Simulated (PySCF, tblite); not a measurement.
# SiBr4: Lewis adducts, NMR shifts

Aim: compute the Lewis adducts, NMR shifts of SiBr4 (`Br[Si](Br)(Br)Br`).

Computed with tblite 0.8.0 and PySCF 2.14.0 and routines of our own; the level stands in each step. Atoms count from 0.

## 1. The starting structure

5 atoms, charge 0, multiplicity 1; geometry from: start built from the parent or by distance geometry.

## 2. Optimising the geometry with GFN2-xTB

What the job is given:

```
{"job": {"kind": "relax", "xc": "GFN2-xTB", "basis": "xTB"}, "charge": 0, "multiplicity": 1}
Br    -1.164500    -1.511600    -1.187000
Si    -0.041000     0.011500    -0.011900
Br    -1.097500     1.960400     0.078800
Br     1.952900     0.335100    -1.016400
Br     0.367300    -0.789700     2.102100
```

Started as:

```
> OMP_NUM_THREADS=1 python redox_run.py task.json out
```

One launch serves the whole session: the jobs run in the order shown.

Log:

```text
step      E/eV     max force
  0    -495.55436    0.918
  1    -495.57822    0.758
  2    -495.61334    0.482
  3    -495.61822    0.200
  4    -495.61969    0.141
  5    -495.62136    0.079
  6    -495.62163    0.074
  7    -495.62378    0.036
  8    -495.62384    0.019
  9    -495.62385    0.009
```

Step by step:

| step | energy from step 0 (eV) | largest force (eV/Å) |
| --- | --- | --- |
| 0 | 0.0000 | 0.9180 |
| 1 | -0.0239 | 0.7583 |
| 2 | -0.0590 | 0.4825 |
| 3 | -0.0639 | 0.1995 |
| 4 | -0.0653 | 0.1410 |
| 5 | -0.0670 | 0.0787 |
| 6 | -0.0673 | 0.0744 |
| 7 | -0.0694 | 0.0361 |
| 8 | -0.0695 | 0.0187 |
| 9 | -0.0695 | 0.0087 |

Distances of close pairs at the start and the end, largest changes first:

| bond | before (Å) | after (Å) | change (Å) |
| --- | --- | --- | --- |
| Si1–Br4 | 2.297 | 2.210 | -0.088 |
| Si1–Br3 | 2.256 | 2.209 | -0.047 |
| Br0–Si1 | 2.228 | 2.209 | -0.018 |
| Si1–Br2 | 2.219 | 2.210 | -0.009 |

The final coordinates are the input of the step that follows.

## 3. Harmonic vibrations with GFN2-xTB

What the job is given:

```
{"job": {"kind": "ir", "xc": "GFN2-xTB", "basis": "xTB"}, "charge": 0, "multiplicity": 1}
Br    -1.169479    -1.479266    -1.153206
Si     0.003944     0.001300    -0.007417
Br    -1.102089     1.911624     0.090307
Br     1.947550     0.331652    -1.004285
Br     0.337318    -0.759606     2.040231
```

Log:

```text
mode    cm-1     km/mol
  1      70.3      0.00
  2      71.0      0.00
  3     106.6     34.62
  4     107.0     34.68
  5     107.2     34.77
  6     230.6      0.00
  7     468.2     43.32
  8     469.2     42.71
  9     469.8     42.30
ZPE 12.560  H(298)-E 35.623  G(298)-E -77.778 kJ/mol  S 380.35 J/(mol K)
```

The strongest bands and the atoms that carry them (share of the mass-weighted mode):

| cm⁻¹ | km/mol | atoms |
| --- | --- | --- |
| 107 | 34.6 | Br2 23 %, Br4 23 %, Br3 22 %, Br0 22 % |
| 107 | 34.7 | Br4 23 %, Br3 23 %, Br2 22 %, Br0 22 % |
| 107 | 34.8 | Br0 24 %, Br2 23 %, Br3 22 %, Br4 22 % |
| 468 | 43.3 | Si1 82 % |
| 469 | 42.7 | Si1 82 % |
| 470 | 42.3 | Si1 82 % |

## 4. Geometry optimisation at PBE0-D3(BJ)/ma-def2-SVP

What the job is given:

```
{"job": {"xc": "PBE0", "basis": "ma-def2-SVP", "d3": "d3bj", "grid": 1, "kind": "geom"}, "charge": 0, "multiplicity": 1}
Br    -1.169479    -1.479266    -1.153206
Si     0.003944     0.001300    -0.007417
Br    -1.102089     1.911624     0.090307
Br     1.947550     0.331652    -1.004285
Br     0.337318    -0.759606     2.040231
```

Log:

```text
step   0  E = -10583.67826941  max force = 0.001982
step   1  E = -10583.67812828  max force = 0.002300
step   2  E = -10583.67827318  max force = 0.001206
step   3  E = -10583.67830396  max force = 0.000352
step   4  E = -10583.67830542  max force = 0.000392
optimisation converged
```

It took 1.8 min on 1 thread of Arm Neoverse V2, shared host; peak memory 1 GiB.

Along the way: (the energy doesn't fall at every step)

| step | energy from step 0 (eV) | largest force component (eV/Å) |
| --- | --- | --- |
| 0 | 0.0000 | 0.1019 |
| 1 | 0.0038 | 0.1183 |
| 2 | -0.0001 | 0.0620 |
| 3 | -0.0009 | 0.0181 |
| 4 | -0.0010 | 0.0202 |

Distances of close pairs at the start and the end, largest changes first:

| bond | before (Å) | after (Å) | change (Å) |
| --- | --- | --- | --- |
| Br0–Si1 | 2.209 | 2.204 | -0.006 |
| Si1–Br2 | 2.210 | 2.204 | -0.005 |
| Si1–Br3 | 2.209 | 2.204 | -0.005 |
| Si1–Br4 | 2.210 | 2.205 | -0.005 |

The end geometry:

```
Br    1.81466    0.95791   -0.81859
Si    0.00295    0.00362   -0.00453
Br    0.39853   -2.13304    0.36448
Br   -1.63769    0.19357   -1.46440
Br   -0.56119    0.98347    1.88851
```

| at the end point | value |
| --- | --- |
| point group (found at 0.08 Å tolerance) | Td (approximate: the rotational constants differ) |
| rotational constants (GHz, main isotopes) | 0.496, 0.494, 0.493 |
| dipole moment (D) | 0.01 |

## 5. Optimising the geometry at PBE0-D3(BJ)/ma-def2-SVP

This step treats C2H6O, `COC`.

What the job is given:

```
{"job": {"xc": "PBE0", "basis": "ma-def2-SVP", "d3": "d3bj", "grid": 1, "kind": "geom"}, "charge": 0, "multiplicity": 1}
O      0.068176    -0.184609    -0.753435
C      1.153124    -0.191823     0.137147
C     -1.140352     0.175222    -0.137004
H      2.027479    -0.491169    -0.436924
H      1.321659     0.803670     0.568131
H      0.992264    -0.904872     0.956100
H     -1.406854    -0.531354     0.659788
H     -1.904926     0.153571    -0.910716
H     -1.083446     1.183350     0.293792
```

Log:

```text
step   0  E = -154.73577453  max force = 0.012196
step   1  E = -154.73637255  max force = 0.002150
step   2  E = -154.73639041  max force = 0.000103
step   3  E = -154.73639499  max force = 0.000267
optimisation converged
```

Wall time 5.7 s (1 thread of Arm Neoverse V2, shared host).

Relaxation path:

| step | energy from step 0 (eV) | largest force component (eV/Å) |
| --- | --- | --- |
| 0 | 0.0000 | 0.6271 |
| 1 | -0.0163 | 0.1106 |
| 2 | -0.0168 | 0.0053 |
| 3 | -0.0169 | 0.0137 |

Close pairs (by a distance rule), those that changed most:

| bond | before (Å) | after (Å) | change (Å) |
| --- | --- | --- | --- |
| C1–H3 | 1.088 | 1.099 | +0.011 |
| C2–H7 | 1.088 | 1.099 | +0.011 |
| C1–H5 | 1.098 | 1.108 | +0.011 |
| C2–H6 | 1.098 | 1.108 | +0.011 |
| C2–H8 | 1.098 | 1.108 | +0.011 |
| C1–H4 | 1.098 | 1.108 | +0.010 |
| O0–C1 | 1.404 | 1.394 | -0.010 |
| O0–C2 | 1.404 | 1.394 | -0.009 |

Final coordinates:

| atom | x (Å) | y (Å) | z (Å) |
| --- | --- | --- | --- |
| O0 | 0.0862 | -0.1811 | -0.7482 |
| C1 | 1.1470 | -0.1973 | 0.1562 |
| C2 | -1.1304 | 0.1773 | -0.1691 |
| H3 | 2.0527 | -0.4921 | -0.3915 |
| H4 | 1.3165 | 0.7998 | 0.6094 |
| H5 | 0.9776 | -0.9231 | 0.9764 |
| H6 | -1.4277 | -0.5280 | 0.6325 |
| H7 | -1.8983 | 0.1587 | -0.9546 |
| H8 | -1.0946 | 1.1960 | 0.2662 |

| at the end point | value |
| --- | --- |
| point group (found at 0.08 Å tolerance) | C2v |
| rotational constants (GHz, main isotopes) | 40.050, 10.067, 8.971 |
| dipole moment (D) | 1.42 |

## 6. Single point (SiBr₄): wB97X-D3(BJ)/ma-def2-SVP

Geometry: PBE0-D3(BJ)/ma-def2-SVP.

What the job is given:

```
{"job": {"kind": "sp", "xc": "wB97X", "basis": "ma-def2-SVP", "d3": "d3bj", "grid": 2}, "charge": 0, "multiplicity": 1}
Br     1.814663     0.957911    -0.818586
Si     0.002953     0.003615    -0.004525
Br     0.398531    -2.133043     0.364479
Br    -1.637690     0.193571    -1.464402
Br    -0.561192     0.983473     1.888509
```

Log:

```text
coarse grid: 35744 points
cycle   1  E = -10584.5688536941  dE = -3.578e+00  |g| = 5.514e-01  |ddm| = 2.862e+00
cycle   2  E = -10584.5806212946  dE = -1.177e-02  |g| = 5.354e-01  |ddm| = 1.468e+00
cycle   3  E = -10584.6661378776  dE = -8.552e-02  |g| = 4.894e-02  |ddm| = 7.186e-01
cycle   4  E = -10584.6665040283  dE = -3.662e-04  |g| = 1.407e-02  |ddm| = 6.532e-02
cycle   5  E = -10584.6665610208  dE = -5.699e-05  |g| = 2.520e-03  |ddm| = 3.482e-02
cycle   6  E = -10584.6665650258  dE = -4.005e-06  |g| = 5.268e-04  |ddm| = 1.004e-02
final grid: 64224 points
cycle   7  E = -10584.6665339741  dE = -2.181e-07  |g| = 2.853e-04  |ddm| = 2.250e-03
cycle   8  E = -10584.6665340056  dE = -3.143e-08  |g| = 1.981e-04  |ddm| = 8.988e-04
cycle   9  E = -10584.6665340161  dE = -1.057e-08  |g| = 4.690e-05  |ddm| = 2.830e-04
cycle  10  E = -10584.6665340181  dE = -1.999e-09  |g| = 3.012e-05  |ddm| = 2.499e-04
converged SCF energy = -10584.6665340181
```

It took 15 s on 1 thread of Arm Neoverse V2, shared host; peak memory 0.77 GiB.

## 7. Relaxing the molecule with GFN2-xTB

This step treats SiHBr₄−, `Br[SiH-](Br)(Br)Br`.

What the job is given:

```
{"job": {"kind": "relax", "xc": "GFN2-xTB", "basis": "xTB"}, "charge": -1, "multiplicity": 1}
Br     1.830900     0.951800    -0.823900
Si    -0.007800     0.012300    -0.027500
Br     0.416000    -2.140700     0.367700
Br    -1.640200     0.208200    -1.485000
Br    -0.564400     0.979600     1.899800
H     -1.308900    -0.559300     0.484100
```

Log:

```text
step      E/eV     max force
  0    -514.17530    5.332
  1    -515.11493    3.748
  2    -516.50854    1.756
  3    -516.77822    1.230
  4    -516.89156    1.010
  5    -516.95095    0.939
  6    -517.03859    0.708
  7    -517.11890    0.690
  8    -517.15968    0.581
  9    -517.17632    0.272
 10    -517.17799    0.114
 11    -517.17870    0.123
 12    -517.17970    0.127
 13    -517.18049    0.093
 14    -517.18085    0.048
 15    -517.18091    0.014
 16    -517.18092    0.011
 17    -517.18093    0.010
 18    -517.18094    0.013
 19    -517.18096    0.018
 20    -517.18097    0.020
 21    -517.18099    0.021
 22    -517.18101    0.022
 23    -517.18105    0.020
 24    -517.18108    0.015
 25    -517.18111    0.018
 26    -517.18115    0.024
 27    -517.18120    0.033
 28    -517.18126    0.033
 29    -517.18130    0.020
 30    -517.18132    0.011
 31    -517.18133    0.010
```

The steps of the relaxation:

| step | energy from step 0 (eV) | largest force (eV/Å) |
| --- | --- | --- |
| 0 | 0.0000 | 5.3317 |
| 1 | -0.9396 | 3.7480 |
| 2 | -2.3332 | 1.7563 |
| 3 | -2.6029 | 1.2303 |
| 4 | -2.7163 | 1.0096 |
| 5 | -2.7757 | 0.9394 |
| 6 | -2.8633 | 0.7076 |
| 7 | -2.9436 | 0.6898 |
| 8 | -2.9844 | 0.5808 |
| 9 | -3.0010 | 0.2722 |
| 10 | -3.0027 | 0.1144 |
| 11 | -3.0034 | 0.1234 |
| 12 | -3.0044 | 0.1273 |
| 13 | -3.0052 | 0.0933 |
| 14 | -3.0055 | 0.0477 |
| 15 | -3.0056 | 0.0138 |
| 16 | -3.0056 | 0.0107 |
| 17 | -3.0056 | 0.0100 |
| 18 | -3.0056 | 0.0133 |
| 19 | -3.0057 | 0.0177 |
| 20 | -3.0057 | 0.0201 |
| 21 | -3.0057 | 0.0214 |
| 22 | -3.0057 | 0.0218 |
| 23 | -3.0058 | 0.0196 |
| 24 | -3.0058 | 0.0153 |
| 25 | -3.0058 | 0.0178 |
| 26 | -3.0059 | 0.0243 |
| 27 | -3.0059 | 0.0332 |
| 28 | -3.0060 | 0.0334 |
| 29 | -3.0060 | 0.0196 |
| 30 | -3.0060 | 0.0112 |
| 31 | -3.0060 | 0.0102 |

Distances of close pairs at the start and the end, largest changes first:

| bond | before (Å) | after (Å) | change (Å) |
| --- | --- | --- | --- |
| Si1–Br3 | 2.197 | 2.350 | +0.153 |
| Br0–Si1 | 2.213 | 2.353 | +0.140 |
| Si1–Br4 | 2.227 | 2.352 | +0.124 |
| Si1–Br2 | 2.230 | 2.350 | +0.121 |
| Si1–H5 | 1.510 | 1.473 | -0.037 |

The end geometry stands in the next job.

## 8. Harmonic vibrations with GFN2-xTB

What the job is given:

```
{"job": {"kind": "ir", "xc": "GFN2-xTB", "basis": "xTB"}, "charge": -1, "multiplicity": 1}
Br     1.640328     0.859055    -0.730392
Si    -0.314487    -0.143144     0.113772
Br     0.753558    -2.232231     0.253675
Br    -1.502730     0.429075    -1.831268
Br    -0.310418     1.304595     1.966787
H     -1.540639    -0.765395     0.642600
```

Log:

```text
mode    cm-1     km/mol
  1      26.8      0.65
  2      28.3      0.66
  3     121.5      6.82
  4     122.0      6.87
  5     134.2      1.93
  6     158.7     17.12
  7     303.3     72.14
  8     336.6     55.86
  9     337.1     55.55
 10     976.3    526.54
 11     981.2    526.25
 12    2140.8     63.93
ZPE 33.895  H(298)-E 58.780  G(298)-E -62.615 kJ/mol  S 407.16 J/(mol K)
```

Which atoms move in the most intense modes:

| cm⁻¹ | km/mol | atoms |
| --- | --- | --- |
| 122 | 6.9 | Br0 40 %, Br4 29 %, Br3 28 % |
| 159 | 17.1 | Br3 26 %, Br4 26 %, Br2 26 %, Br0 16 % |
| 303 | 72.1 | Si1 82 % |
| 337 | 55.9 | Si1 87 % |
| 337 | 55.5 | Si1 87 % |
| 976 | 526.5 | H5 98 % |
| 981 | 526.2 | H5 98 % |
| 2141 | 63.9 | H5 97 % |

## 9. Geometry optimisation at PBE0-D3(BJ)/ma-def2-SVP

This step treats SiHBr4−, `Br[SiH-](Br)(Br)Br`.

Settings changed since step 8:

```diff
@@ -1,2 +1,2 @@
-{"job": {"kind": "ir", "xc": "GFN2-xTB", "basis": "xTB"}, "charge": -1, "multiplicity": 1}
+{"job": {"xc": "PBE0", "basis": "ma-def2-SVP", "d3": "d3bj", "grid": 1, "kind": "geom"}, "charge": -1, "multiplicity": 1}
 Br     1.640328     0.859055    -0.730392
```

Log:

```text
step   0  E = -10584.33774037  max force = 0.005274
step   1  E = -10584.33650131  max force = 0.006546
step   2  E = -10584.33765184  max force = 0.001636
step   3  E = -10584.33747511  max force = 0.003085
step   4  E = -10584.33780832  max force = 0.000913
step   5  E = -10584.33792089  max force = 0.000817
step   6  E = -10584.33794254  max force = 0.000525
step   7  E = -10584.33794238  max force = 0.000383
step   8  E = -10584.33794849  max force = 0.000470
step   9  E = -10584.33794970  max force = 0.000198
optimisation converged
```

It took 3.8 min on 1 thread of Arm Neoverse V2, shared host; peak memory 1.1 GiB.

Relaxation path: (the energy doesn't fall at every step)

| step | energy from step 0 (eV) | largest force component (eV/Å) |
| --- | --- | --- |
| 0 | 0.0000 | 0.2712 |
| 1 | 0.0337 | 0.3366 |
| 2 | 0.0024 | 0.0841 |
| 3 | 0.0072 | 0.1586 |
| 4 | -0.0018 | 0.0469 |
| 5 | -0.0049 | 0.0420 |
| 6 | -0.0055 | 0.0270 |
| 7 | -0.0055 | 0.0197 |
| 8 | -0.0057 | 0.0242 |
| 9 | -0.0057 | 0.0102 |

Distances of close pairs at the start and the end, largest changes first:

| bond | before (Å) | after (Å) | change (Å) |
| --- | --- | --- | --- |
| Br0–Si1 | 2.353 | 2.390 | +0.037 |
| Si1–H5 | 1.473 | 1.492 | +0.019 |
| Si1–Br4 | 2.352 | 2.335 | -0.017 |
| Si1–Br2 | 2.350 | 2.341 | -0.010 |
| Si1–Br3 | 2.350 | 2.343 | -0.007 |

The end geometry stands in the next job.

| at the end point | value |
| --- | --- |
| point group (found at 0.08 Å tolerance) | Cs |
| rotational constants (GHz, main isotopes) | 0.507, 0.495, 0.390 |

## 10. Single point (SiHBr4−): wB97X-D3(BJ)/ma-def2-SVP

Geometry: PBE0-D3(BJ)/ma-def2-SVP.

What the job is given:

```
{"job": {"kind": "sp", "xc": "wB97X", "basis": "ma-def2-SVP", "d3": "d3bj", "grid": 2}, "charge": -1, "multiplicity": 1}
Br     1.737210     0.535182    -0.884647
Si    -0.322811    -0.131454     0.127613
Br     0.471110     0.513216     2.233299
Br    -0.049277    -2.316361    -0.671883
Br    -1.515935     1.405139    -1.163010
H     -1.598067    -0.561018     0.772646
```

Log:

```text
coarse grid: 38216 points
cycle   1  E = -10585.2612022305  dE = -4.120e+00  |g| = 4.579e-01  |ddm| = 2.856e+00
cycle   2  E = -10585.2881394111  dE = -2.694e-02  |g| = 3.828e-01  |ddm| = 1.235e+00
cycle   3  E = -10585.3320946441  dE = -4.396e-02  |g| = 5.221e-02  |ddm| = 6.004e-01
cycle   4  E = -10585.3327517725  dE = -6.571e-04  |g| = 8.616e-03  |ddm| = 9.643e-02
cycle   5  E = -10585.3328181116  dE = -6.634e-05  |g| = 3.450e-03  |ddm| = 5.289e-02
cycle   6  E = -10585.3328225447  dE = -4.433e-06  |g| = 1.049e-03  |ddm| = 1.006e-02
final grid: 69600 points
cycle   7  E = -10585.3328497480  dE = -7.831e-07  |g| = 6.683e-04  |ddm| = 4.270e-03
cycle   8  E = -10585.3328499132  dE = -1.652e-07  |g| = 4.937e-04  |ddm| = 2.036e-03
cycle   9  E = -10585.3328499557  dE = -4.246e-08  |g| = 1.023e-04  |ddm| = 6.117e-04
cycle  10  E = -10585.3328499761  dE = -2.043e-08  |g| = 2.576e-05  |ddm| = 1.010e-03
cycle  11  E = -10585.3328499764  dE = -2.437e-10  |g| = 7.110e-06  |ddm| = 7.520e-05
converged SCF energy = -10585.3328499764
```

It took 16 s on 1 thread of Arm Neoverse V2, shared host; peak memory 0.85 GiB.

## 11. Single point (SiHBr4−): wB97X-D3(BJ)/ma-def2-SVP in dichloromethane

Geometry: PBE0-D3(BJ)/ma-def2-SVP.

What the job is given:

```
{"job": {"kind": "sp", "xc": "wB97X", "basis": "ma-def2-SVP", "d3": "d3bj", "grid": 2, "solvent": "dichloromethane"}, "charge": -1, "multiplicity": 1}
Br     1.737210     0.535182    -0.884647
Si    -0.322811    -0.131454     0.127613
Br     0.471110     0.513216     2.233299
Br    -0.049277    -2.316361    -0.671883
Br    -1.515935     1.405139    -1.163010
H     -1.598067    -0.561018     0.772646
```

Log:

```text
final grid: 69600 points
cycle   1  E = -10585.3951370710  dE = -4.011e-04  |g| = 1.480e-02  |ddm| = 1.848e-01
cycle   2  E = -10585.3951858498  dE = -4.878e-05  |g| = 1.022e-02  |ddm| = 4.756e-02
cycle   3  E = -10585.3952198085  dE = -3.396e-05  |g| = 1.532e-03  |ddm| = 1.769e-02
cycle   4  E = -10585.3952214071  dE = -1.599e-06  |g| = 6.895e-04  |ddm| = 7.782e-03
cycle   5  E = -10585.3952216193  dE = -2.122e-07  |g| = 1.755e-04  |ddm| = 2.480e-03
cycle   6  E = -10585.3952216500  dE = -3.071e-08  |g| = 5.553e-05  |ddm| = 8.426e-04
cycle   7  E = -10585.3952216548  dE = -4.813e-09  |g| = 9.652e-06  |ddm| = 4.329e-04
converged SCF energy = -10585.3952216548
```

It took 12 s on 1 thread of Arm Neoverse V2, shared host; peak memory 0.9 GiB.

## 12. Single point (SiBr₄): wB97X-D3(BJ)/ma-def2-SVP in dichloromethane

Geometry: PBE0-D3(BJ)/ma-def2-SVP.

What the job is given:

```
{"job": {"kind": "sp", "xc": "wB97X", "basis": "ma-def2-SVP", "d3": "d3bj", "grid": 2, "solvent": "dichloromethane"}, "charge": 0, "multiplicity": 1}
Br     1.814663     0.957911    -0.818586
Si     0.002953     0.003615    -0.004525
Br     0.398531    -2.133043     0.364479
Br    -1.637690     0.193571    -1.464402
Br    -0.561192     0.983473     1.888509
```

Log:

```text
final grid: 64224 points
cycle   1  E = -10584.6679907387  dE = -2.211e-05  |g| = 1.919e-03  |ddm| = 3.835e-02
cycle   2  E = -10584.6679929925  dE = -2.254e-06  |g| = 1.143e-03  |ddm| = 1.127e-02
cycle   3  E = -10584.6679935024  dE = -5.100e-07  |g| = 4.342e-04  |ddm| = 3.144e-03
cycle   4  E = -10584.6679936295  dE = -1.271e-07  |g| = 9.980e-05  |ddm| = 2.660e-03
cycle   5  E = -10584.6679936320  dE = -2.434e-09  |g| = 2.161e-05  |ddm| = 2.327e-04
converged SCF energy = -10584.6679936320
```

Wall time 9.2 s (1 thread of Arm Neoverse V2, shared host); peak memory 0.85 GiB.

## 13. Relaxing the molecule with GFN2-xTB

This step treats SiBr₄F−, `F[Si-](Br)(Br)(Br)Br`.

What the job is given:

```
{"job": {"kind": "relax", "xc": "GFN2-xTB", "basis": "xTB"}, "charge": -1, "multiplicity": 1}
Br     1.830900     0.951800    -0.823900
Si    -0.007800     0.012300    -0.027500
Br     0.416000    -2.140700     0.367700
Br    -1.640200     0.208200    -1.485000
Br    -0.564400     0.979600     1.899800
F     -1.536300    -0.657400     0.571000
```

Log:

```text
step      E/eV     max force
  0    -630.62779    4.752
  1    -631.47201    3.635
  2    -632.97550    1.929
  3    -633.25540    0.927
  4    -633.31400    0.920
  5    -633.36926    0.843
  6    -633.47732    0.795
  7    -633.52655    0.474
  8    -633.53775    0.135
  9    -633.53900    0.085
 10    -633.53935    0.080
 11    -633.54050    0.052
 12    -633.54085    0.048
 13    -633.54101    0.038
 14    -633.54107    0.021
 15    -633.54111    0.016
 16    -633.54113    0.018
 17    -633.54116    0.025
 18    -633.54120    0.032
 19    -633.54129    0.037
 20    -633.54144    0.039
 21    -633.54162    0.046
 22    -633.54175    0.031
 23    -633.54179    0.015
 24    -633.54181    0.011
 25    -633.54182    0.014
 26    -633.54184    0.016
 27    -633.54185    0.011
 28    -633.54185    0.005
```

Along the way:

| step | energy from step 0 (eV) | largest force (eV/Å) |
| --- | --- | --- |
| 0 | 0.0000 | 4.7518 |
| 1 | -0.8442 | 3.6349 |
| 2 | -2.3477 | 1.9294 |
| 3 | -2.6276 | 0.9272 |
| 4 | -2.6862 | 0.9195 |
| 5 | -2.7415 | 0.8427 |
| 6 | -2.8495 | 0.7949 |
| 7 | -2.8988 | 0.4742 |
| 8 | -2.9100 | 0.1354 |
| 9 | -2.9112 | 0.0845 |
| 10 | -2.9116 | 0.0795 |
| 11 | -2.9127 | 0.0518 |
| 12 | -2.9131 | 0.0478 |
| 13 | -2.9132 | 0.0383 |
| 14 | -2.9133 | 0.0211 |
| 15 | -2.9133 | 0.0162 |
| 16 | -2.9133 | 0.0177 |
| 17 | -2.9134 | 0.0250 |
| 18 | -2.9134 | 0.0318 |
| 19 | -2.9135 | 0.0375 |
| 20 | -2.9136 | 0.0393 |
| 21 | -2.9138 | 0.0457 |
| 22 | -2.9140 | 0.0312 |
| 23 | -2.9140 | 0.0147 |
| 24 | -2.9140 | 0.0110 |
| 25 | -2.9140 | 0.0136 |
| 26 | -2.9140 | 0.0161 |
| 27 | -2.9141 | 0.0114 |
| 28 | -2.9141 | 0.0054 |

Distances of close pairs at the start and the end, largest changes first:

| bond | before (Å) | after (Å) | change (Å) |
| --- | --- | --- | --- |
| Br0–Si1 | 2.213 | 2.413 | +0.200 |
| Si1–F5 | 1.773 | 1.652 | -0.121 |
| Si1–Br3 | 2.197 | 2.306 | +0.109 |
| Si1–Br4 | 2.227 | 2.306 | +0.079 |
| Si1–Br2 | 2.230 | 2.306 | +0.076 |

The final coordinates are the input of the step that follows.

## 14. Vibrational analysis with GFN2-xTB

What the job is given:

```
{"job": {"kind": "ir", "xc": "GFN2-xTB", "basis": "xTB"}, "charge": -1, "multiplicity": 1}
Br     1.671731     0.864484    -0.738795
Si    -0.340184    -0.152919     0.122286
Br     0.707673    -2.202348     0.260720
Br    -1.493920     0.419019    -1.790614
Br    -0.329418     1.273231     1.934703
F     -1.717691    -0.847619     0.713827
```

Log:

```text
mode    cm-1     km/mol
  1      37.8      1.07
  2      38.3      1.07
  3     120.3      7.94
  4     120.5      7.98
  5     134.4      1.40
  6     169.4     15.13
  7     249.1     34.52
  8     249.5     27.11
  9     249.8     34.21
 10     388.9    107.18
 11     388.9    106.88
 12     665.3    135.62
ZPE 16.821  H(298)-E 44.127  G(298)-E -81.112 kJ/mol  S 420.06 J/(mol K)
```

The strongest bands and the atoms that carry them (share of the mass-weighted mode):

| cm⁻¹ | km/mol | atoms |
| --- | --- | --- |
| 120 | 8.0 | Br0 38 %, Br4 35 %, Br3 21 % |
| 169 | 15.1 | Br4 27 %, Br3 27 %, Br2 27 % |
| 249 | 34.5 | F5 73 %, Br3 17 % |
| 250 | 27.1 | Si1 39 %, F5 33 %, Br2 13 % |
| 250 | 34.2 | F5 72 %, Br4 20 % |
| 389 | 107.2 | Si1 87 % |
| 389 | 106.9 | Si1 87 % |
| 665 | 135.6 | F5 58 %, Si1 42 % |

(Part 1 of 3 ends here.)
